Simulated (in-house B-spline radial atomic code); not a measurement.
# Bh⁵¹⁺: excited configurations

How much energy does it take to promote electrons of Bh⁵¹⁺ to other shells? Each configuration is solved by itself and compared with the reference.

Program: in-house B-spline radial atomic code version 1. Level of theory: Dirac-Hartree-Fock, average of configuration, Fermi nucleus, basis-set limit. These are calculated values, not measurements, unless marked.

## Step 1: The system

- element: bohrium (Z = 107)
- charge: +51
- electrons: 56
- configuration: [Kr] 4d10 4f10
- Hamiltonian: Dirac-Coulomb
- nucleus: Fermi, rms radius 5.973 fm

Outer shells as boxes (Hund's rule):

[Kr] 4d10 4f10
```
[Kr] core
4d [↑↓][↑↓][↑↓][↑↓][↑↓]
4f [↑↓][↑↓][↑↓][↑ ][↑ ][↑ ][↑ ]
```

The boxes draw the filling by Hund's rule, which heavy ions in jj coupling don't follow; these runs average over all states of the configuration.

The configuration is taken from the isoelectronic series, and need not be the lowest at this charge.

Input settings:

```ini
Z = 107
electrons = 56.0
configuration = [Kr] 4d10 4f10
hamiltonian = dirac
method = hf
spin_polarised = False
nucleus = fermi
rms_radius = 5.973322202599964
mass_number = 270
atomic_mass = 270.133366
speed_of_light = 137.035999084
```

The reference is known from an earlier run: -40105.163430 hartree in all. Up to eight levels, counted from the top:

```csv
orbital,occupation,energy (eV),<r> (bohr)
3d5/2,6,-7709.13,0.1163
4s1/2,2,-4648.85,0.2432
4p1/2,2,-4423.04,0.2387
4p3/2,4,-3808.73,0.2742
4d3/2,4,-3460.26,0.2641
4d5/2,6,-3352.15,0.2737
4f5/2,4.28571,-2920.61,0.2494
4f7/2,5.71429,-2888.39,0.2537
```

## Step 2: Configuration [Kr] 4d10 4f9 6p1

Changes to the settings of step 1:

```diff
@@ -2,3 +2,3 @@
 electrons = 56.0
-configuration = [Kr] 4d10 4f10
+configuration = [Kr] 4d10 4f9 6p1
 hamiltonian = dirac
```

Main fields of the result record, rounded:

```text
{
  "status": "converged",
  "iterations": 8,
  "energy [hartree]": {"total": -40050.1516905, "kinetic": 54951.4292445, "nuclear": -103754.075573, "coulomb": 9268.52776244, "exact_exchange": -516.033124404},
  "breit [hartree]": {"gaunt": 72.58514, "retardation": -7.379348, "frequency_dependence": -2.066935},
  "qed [hartree]": {"self_energy": 68.02668, "uehling": -22.14211, "wichmann_kroll": 1.359497},
  "recoil [hartree]": 0.04263685,
  "total_with_corrections [hartree]": -39939.7261262,
  "orbitals [hartree, bohr; first row names the columns]": [
    ["name", "occ", "eps", "<r>"],
    ["1s1/2", 2.0, -6342.6122, 0.010696],
    ["2s1/2", 2.0, -1336.9696, 0.043916],
    ["2p1/2", 2.0, -1299.2775, 0.03459],
    ["2p3/2", 4.0, -990.44745, 0.047048],
    ["3s1/2", 2.0, -418.06173, 0.11523],
    ["3p1/2", 2.0, -400.61088, 0.10709],
    ["3p3/2", 4.0, -325.4685, 0.12882],
    ["3d3/2", 4.0, -299.00344, 0.11016],
    ["3d5/2", 6.0, -285.48117, 0.11622],
    ["4s1/2", 2.0, -172.56393, 0.24253],
    ["4p1/2", 2.0, -164.27393, 0.23799],
    ["4p3/2", 4.0, -141.5283, 0.27321],
    ["4d3/2", 4.0, -128.73563, 0.26293],
    ["4d5/2", 6.0, -124.722, 0.27247],
    ["4f5/2", 3.8571, -109.07002, 0.24776],
    ["4f7/2", 5.1429, -107.86923, 0.25205],
    ["6p1/2", 0.33333, -54.342467, 0.70498],
    ["6p3/2", 0.66667, -50.094828, 0.76588]
  ],
  "sum_r [bohr^k]": {"-1": 970.219, "1": 10.20236, "2": 2.99697},
  "energy_minus_base [hartree]": 55.0117392,
  "energy_minus_base_with_corrections [hartree]": 55.0322327
}
```

Wall time 0.58 s (1 thread, shared host).

energy_minus_base is the energy less that of the reference run.

## Step 3: Configuration [Kr] 4d10 4f9 6s1

Changes to the settings of step 2:

```diff
@@ -2,3 +2,3 @@
 electrons = 56.0
-configuration = [Kr] 4d10 4f9 6p1
+configuration = [Kr] 4d10 4f9 6s1
 hamiltonian = dirac
```

Results of the run:

```text
{
  "status": "converged",
  "iterations": 8,
  "energy [hartree]": {"total": -40054.9702139, "kinetic": 54965.9313856, "nuclear": -103777.876315, "coulomb": 9273.07052309, "exact_exchange": -516.095807207},
  "breit [hartree]": {"gaunt": 72.57941, "retardation": -7.377348, "frequency_dependence": -2.062758},
  "qed [hartree]": {"self_energy": 68.07465, "uehling": -22.16091, "wichmann_kroll": 1.360505},
  "recoil [hartree]": 0.04267787,
  "total_with_corrections [hartree]": -39944.5139867,
  "orbitals [hartree, bohr; first row names the columns]": [
    ["name", "occ", "eps", "<r>"],
    ["1s1/2", 2.0, -6342.5341, 0.010696],
    ["2s1/2", 2.0, -1336.9033, 0.043915],
    ["2p1/2", 2.0, -1299.1937, 0.03459],
    ["2p3/2", 4.0, -990.36468, 0.047048],
    ["3s1/2", 2.0, -417.99129, 0.11523],
    ["3p1/2", 2.0, -400.52255, 0.1071],
    ["3p3/2", 4.0, -325.3814, 0.12883],
    ["3d3/2", 4.0, -298.91845, 0.11016],
    ["3d5/2", 6.0, -285.39616, 0.11622],
    ["4s1/2", 2.0, -172.49862, 0.2425],
    ["4p1/2", 2.0, -164.18804, 0.23801],
    ["4p3/2", 4.0, -141.44558, 0.27325],
    ["4d3/2", 4.0, -128.65445, 0.26295],
    ["4d5/2", 6.0, -124.64163, 0.27249],
    ["4f5/2", 3.8571, -108.9879, 0.24777],
    ["4f7/2", 5.1429, -107.78748, 0.25207],
    ["6s1/2", 1.0, -56.329684, 0.69731]
  ],
  "sum_r [bohr^k]": {"-1": 970.442, "1": 10.15455, "2": 2.917139},
  "energy_minus_base [hartree]": 50.1932158,
  "energy_minus_base_with_corrections [hartree]": 50.2443722
}
```

Wall time 0.54 s (1 thread, shared host).

## Step 4: [Kr] 4d10 4f9 7d1

Changes to the settings of step 3:

```diff
@@ -2,3 +2,3 @@
 electrons = 56.0
-configuration = [Kr] 4d10 4f9 6s1
+configuration = [Kr] 4d10 4f9 7d1
 hamiltonian = dirac
```

Results of the run:

```text
{
  "status": "converged",
  "iterations": 8,
  "energy [hartree]": {"total": -40031.6725547, "kinetic": 54926.6916052, "nuclear": -103684.535225, "coulomb": 9241.97349241, "exact_exchange": -515.802427621},
  "breit [hartree]": {"gaunt": 72.53996, "retardation": -7.372962, "frequency_dependence": -2.063959},
  "qed [hartree]": {"self_energy": 68.01669, "uehling": -22.14038, "wichmann_kroll": 1.359358},
  "recoil [hartree]": 0.0426253,
  "total_with_corrections [hartree]": -39921.291227,
  "orbitals [hartree, bohr; first row names the columns]": [
    ["name", "occ", "eps", "<r>"],
    ["1s1/2", 2.0, -6343.2255, 0.010696],
    ["2s1/2", 2.0, -1337.5028, 0.043915],
    ["2p1/2", 2.0, -1299.8223, 0.034589],
    ["2p3/2", 4.0, -990.97393, 0.047048],
    ["3s1/2", 2.0, -418.54995, 0.11523],
    ["3p1/2", 2.0, -401.09957, 0.10709],
    ["3p3/2", 4.0, -325.9506, 0.12882],
    ["3d3/2", 4.0, -299.49596, 0.11015],
    ["3d5/2", 6.0, -285.97157, 0.11621],
    ["4s1/2", 2.0, -173.01038, 0.2425],
    ["4p1/2", 2.0, -164.72014, 0.23796],
    ["4p3/2", 4.0, -141.96406, 0.27317],
    ["4d3/2", 4.0, -129.18283, 0.26285],
    ["4d5/2", 6.0, -125.16644, 0.27237],
    ["4f5/2", 3.8571, -109.5215, 0.24766],
    ["4f7/2", 5.1429, -108.31968, 0.25195],
    ["7d3/2", 0.4, -33.315139, 1.1186],
    ["7d5/2", 0.6, -32.839922, 1.1356]
  ],
  "sum_r [bohr^k]": {"-1": 969.5691, "1": 10.58332, "2": 3.80255},
  "energy_minus_base [hartree]": 73.490875,
  "energy_minus_base_with_corrections [hartree]": 73.4671319
}
```

It took 0.63 s on 1 thread, shared host.

## Step 5: Configuration [Kr] 4d10 4f9 8s1

Changes to the settings of step 4:

```diff
@@ -2,3 +2,3 @@
 electrons = 56.0
-configuration = [Kr] 4d10 4f9 7d1
+configuration = [Kr] 4d10 4f9 8s1
 hamiltonian = dirac
```

Results of the run:

```text
{
  "status": "converged",
  "iterations": 8,
  "energy [hartree]": {"total": -40026.9674119, "kinetic": 54927.3496111, "nuclear": -103669.280133, "coulomb": 9230.72356253, "exact_exchange": -515.760452248},
  "breit [hartree]": {"gaunt": 72.54135, "retardation": -7.372184, "frequency_dependence": -2.063554},
  "qed [hartree]": {"self_energy": 68.03758, "uehling": -22.14789, "wichmann_kroll": 1.359778},
  "recoil [hartree]": 0.04263593,
  "total_with_corrections [hartree]": -39916.5697011,
  "orbitals [hartree, bohr; first row names the columns]": [
    ["name", "occ", "eps", "<r>"],
    ["1s1/2", 2.0, -6343.4347, 0.010696],
    ["2s1/2", 2.0, -1337.7377, 0.043915],
    ["2p1/2", 2.0, -1300.0495, 0.034589],
    ["2p3/2", 4.0, -991.2037, 0.047047],
    ["3s1/2", 2.0, -418.7696, 0.11522],
    ["3p1/2", 2.0, -401.31603, 0.10709],
    ["3p3/2", 4.0, -326.16202, 0.12882],
    ["3d3/2", 4.0, -299.71096, 0.11015],
    ["3d5/2", 6.0, -286.18505, 0.1162],
    ["4s1/2", 2.0, -173.20744, 0.24247],
    ["4p1/2", 2.0, -164.91227, 0.23794],
    ["4p3/2", 4.0, -142.15163, 0.27313],
    ["4d3/2", 4.0, -129.36912, 0.26282],
    ["4d5/2", 6.0, -125.35144, 0.27234],
    ["4f5/2", 3.8571, -109.71121, 0.24761],
    ["4f7/2", 5.1429, -108.50875, 0.2519],
    ["8s1/2", 1.0, -28.324422, 1.38]
  ],
  "sum_r [bohr^k]": {"-1": 969.4267, "1": 10.8335, "2": 4.493629},
  "energy_minus_base [hartree]": 78.1960177,
  "energy_minus_base_with_corrections [hartree]": 78.1886579
}
```

Run time: 0.62 s. Hardware: 1 thread, shared host.

## Step 6: Run with [Kr] 4d10 4f9 6g1

Changes to the settings of step 5:

```diff
@@ -2,3 +2,3 @@
 electrons = 56.0
-configuration = [Kr] 4d10 4f9 8s1
+configuration = [Kr] 4d10 4f9 6g1
 hamiltonian = dirac
```

Results of the run:

```text
{
  "status": "converged",
  "iterations": 8,
  "energy [hartree]": {"total": -40037.8397021, "kinetic": 54932.1401982, "nuclear": -103716.734096, "coulomb": 9262.70972593, "exact_exchange": -515.955530308},
  "breit [hartree]": {"gaunt": 72.52267, "retardation": -7.370277, "frequency_dependence": -2.063825},
  "qed [hartree]": {"self_energy": 68.0164, "uehling": -22.14057, "wichmann_kroll": 1.359369},
  "recoil [hartree]": 0.04264464,
  "total_with_corrections [hartree]": -39927.4732941,
  "orbitals [hartree, bohr; first row names the columns]": [
    ["name", "occ", "eps", "<r>"],
    ["1s1/2", 2.0, -6342.9263, 0.010696],
    ["2s1/2", 2.0, -1337.1872, 0.043914],
    ["2p1/2", 2.0, -1299.5122, 0.034589],
    ["2p3/2", 4.0, -990.65479, 0.047046],
    ["3s1/2", 2.0, -418.17665, 0.11522],
    ["3p1/2", 2.0, -400.73204, 0.10708],
    ["3p3/2", 4.0, -325.56911, 0.12881],
    ["3d3/2", 4.0, -299.12635, 0.11014],
    ["3d5/2", 6.0, -285.59776, 0.1162],
    ["4s1/2", 2.0, -172.60561, 0.24252],
    ["4p1/2", 2.0, -164.31626, 0.23798],
    ["4p3/2", 4.0, -141.56765, 0.27321],
    ["4d3/2", 4.0, -128.78584, 0.26291],
    ["4d5/2", 6.0, -124.77123, 0.27245],
    ["4f5/2", 3.8571, -109.12512, 0.24772],
    ["4f7/2", 5.1429, -107.92341, 0.25202],
    ["6g7/2", 0.44444, -39.239644, 0.79186],
    ["6g9/2", 0.55556, -39.164786, 0.79437]
  ],
  "sum_r [bohr^k]": {"-1": 969.87, "1": 10.24917, "2": 3.088865},
  "energy_minus_base [hartree]": 67.3237276,
  "energy_minus_base_with_corrections [hartree]": 67.2850649
}
```

Wall time 0.76 s (1 thread, shared host).

Radial density 4πr²n(r) and radial functions P(r) = rR(r):

```csv
r (bohr),4πr²n,4f7/2,6g9/2
0.00118,65.20,0.0000,0.0000
0.00177,96.30,0.0000,0.0000
0.00267,133.6,0.0000,0.0000
0.00401,167.7,0.0000,0.0000
0.00604,184.7,0.0001,0.0000
0.00909,174.6,0.0006,0.0000
0.0137,156.6,0.0028,0.0000
0.0206,174.6,0.0118,0.0001
0.0310,212.3,0.0455,0.0008
0.0466,190.1,0.1569,0.0047
0.0702,183.7,0.4627,0.0237
0.106,203.8,1.0916,0.1009
0.159,128.0,1.8668,0.3309
0.239,137.7,2.1004,0.7704
0.360,56.93,1.3130,0.9772
0.542,2.957,0.3475,-0.0778
0.816,1.818,0.0246,-1.3436
1.23,0.3684,0.0002,-0.6092
1.85,0.001158,0.0000,-0.0343
2.78,1.234e-08,0.0000,-0.0001
```

On the record's full grid the radial density has clear maxima near r = 0.0060, 0.031, 0.086, 0.24, 0.82 bohr.

X-ray form factor of the spherical density:

```csv
sinθ/λ (1/Å),f (electrons)
0,56.000
0.1,55.774
0.2,55.113
0.3,54.067
0.4,52.702
0.6,49.285
0.8,45.293
1,40.981
1.4,32.288
1.8,25.018
2.5,17.461
4,11.420
6,6.683
```

## Step 7: All configurations in order

| net move | configuration | energy above the reference (eV) | with Breit, QED, recoil (eV) | largest <r> (bohr) |
| --- | --- | --- | --- | --- |
| 4f → 6s | [Kr] 4d10 4f9 6s1 | 1365.83 | 1367.22 | 0.697 |
| 4f → 6p | [Kr] 4d10 4f9 6p1 | 1496.95 | 1497.50 | 0.766 |
| 4f → 6g | [Kr] 4d10 4f9 6g1 | 1831.97 | 1830.92 | 0.794 |
| 4f → 7d | [Kr] 4d10 4f9 7d1 | 1999.79 | 1999.14 | 1.14 |
| 4f → 8s | [Kr] 4d10 4f9 8s1 | 2127.82 | 2127.62 | 1.38 |

Quantum defects of the promoted electron, δ = n − ζ/√(−2ε) with ζ = 52 and ε its orbital energy in hartree:

| promotion | δ |
| --- | --- |
| 4f → 6s | 1.101 |
| 4f → 6p | 0.877 |
| 4f → 6g | 0.127 |
| 4f → 7d | 0.602 |
| 4f → 8s | 1.091 |

What this shows: At the bottom stands 4f → 6s (1365.83 eV), at the top 4f → 8s (2127.82 eV). These are averages over configurations, without correlation, not spectroscopic levels.
